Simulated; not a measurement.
# GaP (oS24): the structure under pressure, part 2 of 3

The task, for GaP (oS24): follow the structure under pressure.

DFT PBEsol, scalar-relativistic, plane waves, PAW. The steps go on from the part before.

## Step 3: Cell and atoms relaxed at 18 GPa

It takes the final geometry of step 2.

The input, input.yaml:

```yaml
crystal:
  lattice:
    - [2.3678857072, -2.5043273359, 0.0]
    - [2.3678857072, 2.5043273359, 0.0]
    - [0.0, 0.0, 13.6835262921]
  atoms:
    - { symbol: Ga, position: [0.9005526088, 0.0994473912, 0.5910457279] }
    - { symbol: Ga, position: [0.0994473912, 0.9005526088, 0.4089542721] }
    - { symbol: Ga, position: [0.0994473912, 0.9005526088, 0.0910457279] }
    - { symbol: Ga, position: [0.9005526088, 0.0994473912, 0.9089542721] }
    - { symbol: Ga, position: [0.4186809528, 0.5813190472, 0.25] }
    - { symbol: Ga, position: [0.5813190472, 0.4186809528, 0.75] }
    - { symbol: P, position: [0.6029654984, 0.3970345016, 0.0715640792] }
    - { symbol: P, position: [0.3970345016, 0.6029654984, 0.9284359208] }
    - { symbol: P, position: [0.3970345016, 0.6029654984, 0.5715640792] }
    - { symbol: P, position: [0.6029654984, 0.3970345016, 0.4284359208] }
    - { symbol: P, position: [0.8963411008, 0.1036588992, 0.25] }
    - { symbol: P, position: [0.1036588992, 0.8963411008, 0.75] }
scf:
  occupations: { method: gaussian, width: 0.1 }
output:
  forces: true
  stress: true
  eigenvalues: true
hamiltonian:
  xc: pbesol
basis:
  ecutwfc: 500
kpoints:
  mp_grid: { grid: [12, 12, 4] }
relax:
  f_tol: 0.005
  max_steps: 60
  cell: { stress_tol: 0.05, p_target: 18 }
```

Command:

```bash
dft run input.yaml --threads 4 --pin off --max-ram 10240MiB --backend cpu --events-out ev --progress --plain --runs-dir out
```

What it wrote:

```text
Warning: RAYON_NUM_THREADS=4 ignored (pool sized by the plan → 4); use --threads N
Engine: dft, x86_64-unknown-linux-gnu
Pseudopotentials: kind: paw
Pseudopotential: Ga, paw, valence charge 13, recommended cutoff 420 eV (normal), Ga.paw
Pseudopotential: P, paw, valence charge 5, recommended cutoff 420 eV (normal), P.paw
Functional definition: PBEsol
  exchange = pbesol_x
  correlation = pbesol_c
Crystal: 12 atoms, lattice volume = 162.286 Å³
Basis set: ecut = 500 eV, 4153 PW (Γ), exchange–correlation on 54×54×200 points (8 copies of the dense FFT grid, shifted against one another)
Bands: 66, of which v1, the nominal top of the filled ones, is band 54 counted from 1 (53 counted from 0)
Symmetry: 8 space group operations
Space group: Cmcm (ITA 63), of the structure as read, at distance tolerance 5.5e-5 Å
k-points: 129 of 576
Non-local potential: Ga, projectors of the file, l = 0: 2, l = 1: 2, l = 2: 3, l = 3: 1
Non-local potential: P, projectors of the file, l = 0: 2, l = 1: 2, l = 2: 2
PAW form: soft (Blöchl's): semilocal exchange-correlation on the pseudo side does not see the compensation charge
PAW frozen core: Ga, regenerated for the run's functional, and the local potential with it (the file was generated under x = pbe(κ = 0.804, μ = 0.2195149727645171), c = pbe(β = 0.06672455060314922))
PAW frozen core: P, regenerated for the run's functional, and the local potential with it (the file was generated under x = pbe(κ = 0.804, μ = 0.2195149727645171), c = pbe(β = 0.06672455060314922))
PAW one-centre angular grid: Ga, 590 points (default); XC on 64 Gauss nodes
PAW one-centre angular grid: P, 110 points (default); XC on 64 Gauss nodes
Initial density: superposition of atomic densities (neutral atoms: chi_scale 0, normalization atom), corrected by the library's trained network
Initial wavefunctions: pseudopotential atomic-orbital guess
Functional: x = pbesol(κ = 0.804, μ = 0.12345679012345678), c = pbesol(β = 0.046)
SCF iter   1: F=—  HF=-26898.135223 eV  |F-HF|=—  |Δ(HF+E_count)|=         —  Δρ=5.48e-3  dr2=4.03e-2  ethr=1.77e-3  ⟨swp⟩=7.6  Hψ=34493  notcnv=0  defer=51
preconditioner: auto → Kerker (q_TF=auto, 2.549 Å⁻¹)  [metal: Δε(μ)=0.009 eV  Ē_g=14.260 eV  σ=0.100 eV  W_gap=0.05  n_scr=40 (ndim 8)  ℏωp=30.3 eV  f_vac=0.000  D(μ)=3.41/eV (n_scr^D=20)]
SCF iter   2: F=—  HF=-26898.125145 eV  |F-HF|=—  |Δ(HF+E_count)|=   1.01e-2  Δρ=2.81e-3  dr2=1.51e-2  ethr=3.73e-5  ⟨swp⟩=2.0  Hψ=14540  notcnv=0  defer=82
SCF iter   3: F=—  HF=-26898.121353 eV  |F-HF|=—  |Δ(HF+E_count)|=   3.79e-3  Δρ=1.09e-3  dr2=1.30e-3  ethr=1.40e-5  ⟨swp⟩=2.6  Hψ=14591  notcnv=0  defer=82
SCF iter   4: F=—  HF=-26898.120274 eV  |F-HF|=—  |Δ(HF+E_count)|=   1.08e-3  Δρ=2.76e-4  dr2=8.42e-5  ethr=1.20e-6  ⟨swp⟩=2.0  Hψ=14897  notcnv=0  defer=82
SCF iter   5: F=—  HF=-26898.120258 eV  |F-HF|=—  |Δ(HF+E_count)|=   1.61e-5  Δρ=8.19e-5  dr2=1.26e-5  ethr=7.80e-8  ⟨swp⟩=2.0  Hψ=10947  notcnv=0  defer=82
SCF iter   6: F=—  HF=-26898.120255 eV  |F-HF|=—  |Δ(HF+E_count)|=   2.99e-6  Δρ=1.78e-5  dr2=5.16e-7  ethr=1.17e-8  ⟨swp⟩=2.0  Hψ=10811  notcnv=0  defer=82
SCF iter   7: F=—  HF=-26898.120255 eV  |F-HF|=—  |Δ(HF+E_count)|=   5.40e-8  Δρ=1.02e-5  dr2=1.49e-7  ethr=9.26e-11  ⟨swp⟩=10.0  Hψ=39641  notcnv=0
SCF iter   8: F=-26898.120255 eV  HF=-26898.120255 eV  |F-HF|=1.40e-8  |Δ(HF+E_count)|=   1.59e-7  Δρ=2.99e-6  dr2=1.74e-8  ethr=9.26e-11  ⟨swp⟩=4.4  Hψ=31023  notcnv=0
SCF 1 converged in 8 iterations: F = -26898.120255 eV  dr2 = 1.74e-8
relax step   1: F+E_penalty+E_count = -26898.12025463 eV  Δ(F+E_penalty+E_count) = +0.000e0 eV  max|allowed force component| = 2.266e-3 eV/Å  Δτ_max = 0.0000 Å  P = +24.004 GPa  Ω = 162.286 Å³  (8 SCF iters, dr2 threshold 1.00e-7 eV, accepted)
Crystal: 12 atoms, lattice volume = 167.620 Å³
Basis set: ecut = 500 eV, 4291 PW (Γ), exchange–correlation on 54×54×200 points (8 copies of the dense FFT grid, shifted against one another)
Initial density: handed on by an earlier stage of this run
Initial wavefunctions: those handed on with the density
iter 1 solved again at ethr=3.55e-6 eV; its pass at ethr=3.10e-3 eV (dr2=3.84e-3 eV) is discarded
SCF iter   1: F=—  HF=-26898.825982 eV  |F-HF|=—  |Δ(HF+E_count)|=         —  Δρ=1.87e-3  dr2=4.09e-3  ethr=3.55e-6  ⟨swp⟩=2.0  Hψ=46228  notcnv=0
preconditioner: auto → Kerker (q_TF=auto, 2.536 Å⁻¹)  [metal: Δε(μ)=0.015 eV  Ē_g=14.148 eV  σ=0.100 eV  W_gap=0.09  n_scr=44 (ndim 8)  ℏωp=29.8 eV  f_vac=0.000  D(μ)=3.23/eV (n_scr^D=20)]
SCF iter   2: F=—  HF=-26898.825331 eV  |F-HF|=—  |Δ(HF+E_count)|=   6.51e-4  Δρ=1.08e-3  dr2=1.36e-3  ethr=3.55e-6  ⟨swp⟩=1.0  Hψ=8514  notcnv=0
SCF iter   3: F=—  HF=-26898.825132 eV  |F-HF|=—  |Δ(HF+E_count)|=   2.00e-4  Δρ=1.96e-4  dr2=4.37e-5  ethr=1.26e-6  ⟨swp⟩=2.0  Hψ=15085  notcnv=0
SCF iter   4: F=—  HF=-26898.825072 eV  |F-HF|=—  |Δ(HF+E_count)|=   5.96e-5  Δρ=1.10e-4  dr2=1.24e-5  ethr=4.05e-8  ⟨swp⟩=2.0  Hψ=15514  notcnv=0
SCF iter   5: F=-26898.825073 eV  HF=-26898.825074 eV  |F-HF|=6.08e-7  |Δ(HF+E_count)|=   1.59e-6  Δρ=2.16e-5  dr2=7.20e-7  ethr=1.11e-9  ⟨swp⟩=4.9  Hψ=43108  notcnv=0
SCF 2 converged in 5 iterations: F = -26898.825073 eV  dr2 = 7.20e-7
relax step   2: F+E_penalty+E_count = -26898.82507310 eV  Δ(F+E_penalty+E_count) = -7.048e-1 eV  max|allowed force component| = 3.754e-2 eV/Å  Δτ_max = 0.0187 Å  P = +18.414 GPa  Ω = 167.620 Å³  energy of the carried Pulay correction = -6.120e-4 eV  (5 SCF iters, dr2 threshold 1.20e-6 eV, accepted)
Crystal: 12 atoms, lattice volume = 168.190 Å³
Basis set: ecut = 500 eV, 4311 PW (Γ), exchange–correlation on 54×54×200 points (8 copies of the dense FFT grid, shifted against one another)
iter 1 solved again at ethr=1.51e-7 eV; its pass at ethr=3.10e-3 eV (dr2=1.63e-4 eV) is discarded
SCF iter   1: F=—  HF=-26898.891484 eV  |F-HF|=—  |Δ(HF+E_count)|=         —  Δρ=5.28e-4  dr2=1.74e-4  ethr=1.51e-7  ⟨swp⟩=3.0  Hψ=38350  notcnv=0
preconditioner: auto → Kerker (q_TF=auto, 2.534 Å⁻¹)  [metal: Δε(μ)=0.011 eV  Ē_g=14.116 eV  σ=0.100 eV  W_gap=0.06  n_scr=44 (ndim 8)  ℏωp=29.8 eV  f_vac=0.000  D(μ)=3.18/eV (n_scr^D=12)]
SCF iter   2: F=—  HF=-26898.891453 eV  |F-HF|=—  |Δ(HF+E_count)|=   3.08e-5  Δρ=2.99e-4  dr2=6.20e-5  ethr=1.51e-7  ⟨swp⟩=1.1  Hψ=8525  notcnv=0
SCF iter   3: F=—  HF=-26898.891450 eV  |F-HF|=—  |Δ(HF+E_count)|=   3.63e-6  Δρ=3.95e-5  dr2=1.98e-6  ethr=5.74e-8  ⟨swp⟩=2.6  Hψ=15689  notcnv=0
SCF iter   4: F=-26898.891448 eV  HF=-26898.891449 eV  |F-HF|=4.98e-7  |Δ(HF+E_count)|=   1.17e-6  Δρ=2.40e-5  dr2=6.17e-7  ethr=1.11e-9  ⟨swp⟩=7.6  Hψ=39602  notcnv=0
SCF 3 converged in 4 iterations: F = -26898.891448 eV  dr2 = 6.17e-7
relax step   3: F+E_penalty+E_count = -26898.89144805 eV  Δ(F+E_penalty+E_count) = -6.637e-2 eV  max|allowed force component| = 3.230e-2 eV/Å  Δτ_max = 0.0077 Å  P = +17.944 GPa  Ω = 168.190 Å³  energy of the carried Pulay correction = -6.764e-4 eV  (4 SCF iters, dr2 threshold 1.20e-6 eV, accepted)
[... 11 lines left out ...]
relax step   4: F+E_penalty+E_count = -26898.89228187 eV  Δ(F+E_penalty+E_count) = -8.338e-4 eV  max|allowed force component| = 4.441e-2 eV/Å  Δτ_max = 0.0230 Å  P = +18.373 GPa  Ω = 168.191 Å³  energy of the carried Pulay correction = -6.771e-4 eV  (6 SCF iters, dr2 threshold 8.82e-8 eV, accepted)
[... 9 lines left out ...]
relax step   5: F+E_penalty+E_count = -26898.91705205 eV  Δ(F+E_penalty+E_count) = -2.477e-2 eV  max|allowed force component| = 7.064e-3 eV/Å  Δτ_max = 0.0102 Å  P = +18.004 GPa  Ω = 168.398 Å³  energy of the carried Pulay correction = -7.005e-4 eV  (5 SCF iters, dr2 threshold 6.42e-7 eV, accepted)
[... 9 lines left out ...]
relax step   6: F+E_penalty+E_count = -26898.91668729 eV  Δ(F+E_penalty+E_count) = +3.648e-4 eV  max|allowed force component| = 3.450e-3 eV/Å  Δτ_max = 0.0021 Å  P = +18.002 GPa  Ω = 168.394 Å³  energy of the carried Pulay correction = -7.001e-4 eV  (5 SCF iters, dr2 threshold 3.12e-9 eV, accepted)
Basis set: ecut = 500 eV, 4303 PW (Γ), exchange–correlation on 54×54×216 points (8 copies of the dense FFT grid, shifted against one another)
Initial wavefunctions: pseudopotential atomic-orbital guess (no wavefunctions were taken with the density)
iter 1 solved again at ethr=2.57e-7 eV; its pass at ethr=3.10e-3 eV (dr2=2.78e-4 eV) is discarded
SCF iter   1: F=—  HF=-26898.917504 eV  |F-HF|=—  |Δ(HF+E_count)|=         —  Δρ=1.82e-4  dr2=1.44e-6  ethr=2.57e-7  ⟨swp⟩=3.0  Hψ=56137  notcnv=0
SCF iter   2: F=—  HF=-26898.917464 eV  |F-HF|=—  |Δ(HF+E_count)|=   4.02e-5  Δρ=9.45e-5  dr2=7.54e-7  ethr=1.33e-9  ⟨swp⟩=2.0  Hψ=15181  notcnv=0
SCF iter   3: F=—  HF=-26898.917473 eV  |F-HF|=—  |Δ(HF+E_count)|=   9.24e-6  Δρ=1.49e-5  dr2=1.00e-8  ethr=6.98e-10  ⟨swp⟩=2.0  Hψ=13177  notcnv=0
SCF iter   4: F=—  HF=-26898.917473 eV  |F-HF|=—  |Δ(HF+E_count)|=   1.46e-7  Δρ=4.21e-6  dr2=4.02e-9  ethr=9.29e-12  ⟨swp⟩=2.0  Hψ=15525  notcnv=0
SCF iter   5: F=—  HF=-26898.917473 eV  |F-HF|=—  |Δ(HF+E_count)|=   2.15e-8  Δρ=5.54e-7  dr2=1.08e-10  ethr=1.00e-12  ⟨swp⟩=4.6  Hψ=42233  notcnv=0
SCF iter   6: F=-26898.917473 eV  HF=-26898.917473 eV  |F-HF|=0.00e0  |Δ(HF+E_count)|=  2.98e-10  Δρ=6.40e-8  dr2=7.45e-12  ethr=1.00e-12  ⟨swp⟩=4.0  Hψ=29926  notcnv=0
SCF 7 converged in 6 iterations: F = -26898.917473 eV  dr2 = 7.45e-12
relax step   7: F+E_penalty+E_count = -26898.91747341 eV  Δ(F+E_penalty+E_count) = -7.861e-4 eV  max|allowed force component| = 3.450e-3 eV/Å  Δτ_max = 0.0000 Å  P = +18.006 GPa  Ω = 168.394 Å³  stress off target by 2.07e-2 GPa  SCF on the basis re-selected at this cell (its energy is not comparable with the rows above)  (6 SCF iters)
basis re-selected at this cell: Δ(F+E_penalty+E_count) = -7.861e-4 eV, ΔP = +0.004 GPa vs the last step (what re-selecting the basis moved, of the pressure what is left beyond the Pulay correction that the steps carried, after the strain that the cell walked since its last selection, with what the two solves' SCF thresholds leave and, on support functions, any second-order correction that the steps lacked; it is no measure of the basis error at this ecutwfc). The dense FFT grid was sized anew with the basis: this SCF ran on 27×27×108 points, the steps before it on 27×27×100, so part of this shift can come from that change (see relax.cell in the input reference). This SCF's stress stands 2.07e-2 GPa from its target on what of the cell is left free (relax.cell.stress_tol is 5.00e-2 GPa) and its largest allowed force component is 3.45e-3 eV/Å (relax.f_tol is 5.00e-3 eV/Å): within both
SCF converged after 6 iterations
Free energy (F): -26898.917473 eV
Harris-Foulkes:  -26898.917473 eV  (|F-HF|=0.00e0)
Internal energy: -26898.901812 eV  (E = F + TS)
E sigma→0 (E₀):  -26898.909643 eV
Entropy (-TS):   -0.015661 eV (-1.305 meV/atom)
Fermi energy:    12.938530 eV
--- Per-component energies (eV) ---
  E_band       = 166.932587
  E_kinetic    = 1150.516561
  E_local      = -11043.398378  (includes V_loc(G=0)·N_el)
  E_nonlocal   = 2759.159831
  E_hartree    = 5270.505222
  E_xc         = -797.788821
  E_vxc        = -739.484401  (∫ρ·V_xc dr)
  E_paw        = -15014.769450  (= ΣΔE_a)
  E_vpaw       = -2500.870952  (= ΣTr[D̂ρ^β])
  E_aug_tail   = -0.000228  (compensation charges beyond the density's cutoff)
  E_ewald      = -9228.580993
  E_core_change = 5.454443  (= ΣΔE_core)
  E_smearing   = -0.015661  (= −TS)
  E_closure    = -0.000000  (closes the sum)
  Σ components = -26898.917473   (vs F -26898.917473, Δ=0.00e0)
--- Forces (eV/Å), atoms counted from 1 ---
  atom   1  Ga     0.00000000    -0.00004400    -0.00047012
  atom   2  Ga    -0.00000000     0.00004400     0.00047012
  atom   3  Ga    -0.00000000     0.00004400    -0.00047012
  atom   4  Ga     0.00000000    -0.00004400     0.00047012
  atom   5  Ga     0.00000000    -0.00287701    -0.00000000
  atom   6  Ga    -0.00000000     0.00287701     0.00000000
  atom   7  P      0.00000000    -0.00023764     0.00035677
  atom   8  P      0.00000000     0.00023764    -0.00035677
  atom   9  P     -0.00000000     0.00023764     0.00035677
  atom  10  P      0.00000000    -0.00023764    -0.00035677
  atom  11  P      0.00000000     0.00345045     0.00000000
  atom  12  P      0.00000000    -0.00345045    -0.00000000
  max |Σ_I F_I| component: 3.47e-18 eV/Å
--- Stress (GPa, compression-positive) ---
       18.020666       0.000000       0.000000
        0.000000      17.990214      -0.000000
        0.000000      -0.000000      18.007273
  P = ⅓ Tr σ = 18.0061 GPa (180.061 kbar)
--- Band table (eV; the first three rows and the last of 129) ---
  k-point 0: bands = ["-2.9273", "-2.8111", "-2.7514", "-2.7268", "-2.5967", "-2.4887", "-2.4807", "-2.4805", "-2.4784", "-2.4683", "-2.4638", "-2.4497", "-2.4331", "-2.4254", "-2.4154", "-2.4121", "-2.4088", "-2.4027", "-2.4012", "-2.3953", "-2.3868", "-2.3659", "-2.3369", "-2.3235", "-2.3136", "-2.3107", "-2.3011", "-2.2961", "-2.2932", "-2.2801", "-2.2421", "-2.1552", "-1.6317", "-0.0069", "0.7059", "3.2560", "4.8482", "8.2574", "8.6446", "8.6673", "8.7330", "9.0856", "9.1786", "9.2262", "9.4659", "9.5002", "9.6517", "9.7865", "10.4053", "10.5291", "10.7005", "11.7213", "11.8102", "12.0810", "12.6366", "12.6901", "14.2491", "14.7505", "15.5310", "15.7431", "16.1968", "16.2915", "16.5893", "16.6373", "16.7982", "18.0584"]
  k-point 1: bands = ["-2.9054", "-2.8222", "-2.7482", "-2.7310", "-2.5845", "-2.4986", "-2.4881", "-2.4789", "-2.4674", "-2.4662", "-2.4588", "-2.4533", "-2.4468", "-2.4212", "-2.4153", "-2.4148", "-2.4075", "-2.4044", "-2.4032", "-2.3872", "-2.3801", "-2.3640", "-2.3472", "-2.3309", "-2.3176", "-2.3033", "-2.2991", "-2.2943", "-2.2897", "-2.2828", "-2.2560", "-2.2469", "-1.4077", "-0.4114", "1.1907", "2.7765", "5.3885", "7.4406", "8.6628", "8.6814", "8.9218", "8.9536", "9.2072", "9.4121", "9.5267", "9.6085", "9.9018", "10.0155", "10.2911", "10.5957", "10.6910", "11.3667", "11.6293", "11.7899", "12.7559", "13.2924", "13.9607", "15.1564", "15.5570", "15.5865", "15.8865", "15.9921", "16.5790", "16.9631", "17.0255", "17.3178"]
  k-point 2: bands = ["-2.8580", "-2.8580", "-2.7401", "-2.7401", "-2.5451", "-2.5451", "-2.4738", "-2.4738", "-2.4717", "-2.4717", "-2.4604", "-2.4604", "-2.4180", "-2.4180", "-2.4134", "-2.4134", "-2.4123", "-2.4123", "-2.4028", "-2.4028", "-2.3647", "-2.3647", "-2.3550", "-2.3550", "-2.3255", "-2.3255", "-2.2974", "-2.2974", "-2.2904", "-2.2904", "-2.2601", "-2.2601", "-0.9555", "-0.9555", "1.9698", "1.9698", "6.3739", "6.3739", "8.7683", "8.7683", "8.7964", "8.7964", "9.2899", "9.2899", "9.7130", "9.7130", "10.1003", "10.1003", "10.6588", "10.6588", "10.8982", "10.8982", "11.3357", "11.3357", "13.3011", "13.3011", "14.3745", "14.3745", "15.7040", "15.7040", "16.2132", "16.2132", "16.2206", "16.2206", "17.6036", "17.6036"]
  k-point 128: bands = ["-2.8698", "-2.8698", "-2.7478", "-2.7478", "-2.6779", "-2.6779", "-2.5753", "-2.5753", "-2.4981", "-2.4981", "-2.4872", "-2.4872", "-2.4223", "-2.4223", "-2.3871", "-2.3871", "-2.3824", "-2.3824", "-2.3151", "-2.3151", "-2.2988", "-2.2988", "-2.2950", "-2.2950", "-2.2676", "-2.2676", "-2.2540", "-2.2540", "-2.2472", "-2.2472", "1.2423", "1.2423", "2.5848", "2.5848", "3.4963", "3.4963", "5.2459", "5.2459", "5.3090", "5.3090", "5.6940", "5.6940", "5.8133", "5.8133", "6.7235", "6.7235", "7.5192", "7.5192", "8.2186", "8.2186", "8.6144", "8.6144", "9.0683", "9.0683", "11.4856", "11.4856", "12.7542", "12.7542", "13.6460", "13.6460", "15.9882", "15.9882", "16.9231", "16.9231", "18.4661", "18.4661"]
--- Relaxed structure (6 steps of the walk, 6 accepted, 1 SCFs on fresh bases) ---
  F+E_penalty+E_count = -26898.91747341 eV   max|allowed force component| = 3.450e-3 eV/Å   (the final SCF, on the basis selected at the relaxed cell)
  cell:  # Å, volume = 168.3941 Å³
    - [2.3948923742129753, -2.525609447459532, 6.704603298874298e-33]
    - [2.3948923742129753, 2.525609447459532, 4.5824201137169994e-33]
    - [3.0680246518471544e-32, -5.7977543499353406e-33, 13.920176934968374]
  atoms:
    - { symbol: Ga, position: [0.9049435231594042, 0.09505647684059582, 0.5909929255940585] }
    - { symbol: Ga, position: [0.09505647684059582, 0.9049435231594042, 0.4090070744059414] }
    - { symbol: Ga, position: [0.09505647684059582, 0.9049435231594042, 0.09099292559405858] }
    - { symbol: Ga, position: [0.9049435231594042, 0.09505647684059582, 0.9090070744059414] }
    - { symbol: Ga, position: [0.4265313975955121, 0.5734686024044878, 0.25] }
    - { symbol: Ga, position: [0.5734686024044878, 0.4265313975955121, 0.75] }
    - { symbol: P, position: [0.5982586266563262, 0.40174137334367377, 0.07117982767948278] }
    - { symbol: P, position: [0.40174137334367377, 0.5982586266563262, 0.9288201723205174] }
    - { symbol: P, position: [0.40174137334367377, 0.5982586266563262, 0.5711798276794827] }
    - { symbol: P, position: [0.5982586266563262, 0.40174137334367377, 0.4288201723205172] }
    - { symbol: P, position: [0.9055384217048039, 0.09446157829519602, 0.25] }
    - { symbol: P, position: [0.09446157829519602, 0.9055384217048039, 0.75] }
```

Run time: 6.4 min. Hardware: 4 threads of Intel Xeon at 2.50GHz (Skylake/Cascade Lake), shared host; peak memory 1.6 GiB.

Step by step:

```
step  E - E(step 1) (eV/cell)  largest force component (eV/Å)  pressure (GPa)  volume (Å³)
   1                   0.0000                          0.0023           24.00       162.29
   2                  -0.7048                          0.0375           18.41       167.62
   3                  -0.7712                          0.0323           17.94       168.19
   4                  -0.7720                          0.0444           18.37       168.19
   5                  -0.7968                          0.0071           18.00       168.40
   6                  -0.7964                          0.0034           18.00       168.39
   7                  -0.7972                          0.0034           18.01       168.39
```

Step 1 is the start. Step 7 repeats the geometry before it on a plane-wave basis chosen anew for that cell, so its energy need not be comparable with the rows above.

Lengths and angles in the start's conventional setting:

«Before» is this run's own start.

|  | before | after | change |
| --- | --- | --- | --- |
| a (Å) | 4.736 | 4.790 | +1.1 % |
| b (Å) | 5.009 | 5.051 | +0.8 % |
| c (Å) | 13.684 | 13.920 | +1.7 % |
| volume (Å³/atom) | 13.52 | 14.03 | +3.8 % |
| shortest distance (Å) | 2.213 | 2.216 | +0.1 % |
| space group (0.01 Å) | Cmcm | Cmcm | same |

Forces and stress were held to the start's 8 operations: a distortion of lower symmetry was not tested.

(Continued in part 3 of 3.)
